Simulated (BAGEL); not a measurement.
# AlCl2F (SMILES [F][Al]([Cl])[Cl]): HF/cc-pVTZ (density fitting with cc-pvtz-jkfit)

Aim: a single-point energy of AlCl2F. 

The results are computed with BAGEL 1.2.2.

## (1) The structure to begin with

The species is AlCl2F (4 atoms), typed as a singlet with charge 0. SMILES: `[F][Al]([Cl])[Cl]`. The shape comes from GFN2-xTB, which is rough for such elements, and wasn't checked as a minimum.

Bond lengths: Al1–Cl2 2.019 Å, Al1–Cl3 2.019 Å, Al1–F4 1.655 Å. Angles: Cl2–Al1–Cl3 127.3°, Cl2–Al1–F4 116.4°, Cl3–Al1–F4 116.4°.

## (2) The energy at HF/cc-pVTZ (density fitting with cc-pvtz-jkfit)

Input file input.json:

```json
{ "bagel": [

{
  "title": "molecule",
  "basis": "cc-pvtz.json",
  "df_basis": "cc-pvtz-jkfit",
  "angstrom": true,
  "geometry": [
    { "atom": "Al", "xyz": [      -0.017680,      -0.029510,      -0.000030 ] },
    { "atom": "Cl", "xyz": [       1.994930,      -0.186520,       0.014240 ] },
    { "atom": "Cl", "xyz": [      -1.111650,       1.666840,      -0.016240 ] },
    { "atom": "F", "xyz": [      -0.865600,      -1.450810,       0.002030 ] }
  ]
},

{
  "title": "hf"
},

{
  "title": "print",
  "file": "orbitals.molden",
  "orbitals": true
}

]}
```

The basis set cc-pVTZ is read from a file made from the Basis Set Exchange's data (not shown).

Command:

```console
$ BAGEL_NUM_THREADS=1 BAGEL input.json > input.out
```

What it wrote:

```text
* using 1 threads per process

  ===============================================================
  ===============================================================

  *** Geometry ***

  { "atom" : "Al", "xyz" : [     -0.033410,     -0.055766,     -0.000057 ] },
  { "atom" : "Cl", "xyz" : [      3.769871,     -0.352472,      0.026910 ] },
  { "atom" : "Cl", "xyz" : [     -2.100714,      3.149871,     -0.030689 ] },
  { "atom" : "F", "xyz" : [     -1.635747,     -2.741634,      0.003836 ] },

  Number of auxiliary basis functions:      442

  Since a DF basis is specified, we compute 2- and 3-index integrals:
    o Being stored without compression. Storage requirement is 0.062 GB

  Number of basis functions:      132
  Number of electrons      :       56

    * METHOD: MOLECULE                             0.25

  *** RHF ***

  === Nuclear Repulsion ===
   247.3276660455

      * DIIS with orbital gradients will be used.

  === RHF iteration (cc-pvtz.json) ===
      0      -1260.48038958          0.01368705           0.11
      1      -1260.58684703          0.01024828           0.11
      2      -1260.67398211          0.00071361           0.11
      3      -1260.67464762          0.00020789           0.11
      4      -1260.67471043          0.00005218           0.11
      5      -1260.67471432          0.00001553           0.11
      6      -1260.67471468          0.00000521           0.11
      7      -1260.67471473          0.00000127           0.11
      8      -1260.67471473          0.00000064           0.11
      9      -1260.67471473          0.00000017           0.11
     10      -1260.67471473          0.00000005           0.11
     11      -1260.67471473          0.00000002           0.11
     12      -1260.67471473          0.00000000           0.11
    * SCF iteration converged.

    * Permanent dipole moment:
           (   -0.199112,    -0.334545,     0.000685) a.u.

    * METHOD: HF                                   1.64

    * METHOD: PRINT                                0.04

  ===============================================================
```

Wall time 2.1 s (1 thread of Arm Neoverse V1, shared host); peak memory 0.17 GiB.

## (3) Summary of results

Level: HF/cc-pVTZ (density fitting with cc-pvtz-jkfit).

| quantity | value |
| --- | --- |
| total energy | -1260.67471 Eh |
| dipole moment | 0.99 D |
| HOMO energy | -13.16 eV |
| LUMO energy | 1.83 eV |
| HOMO–LUMO gap | 14.98 eV |
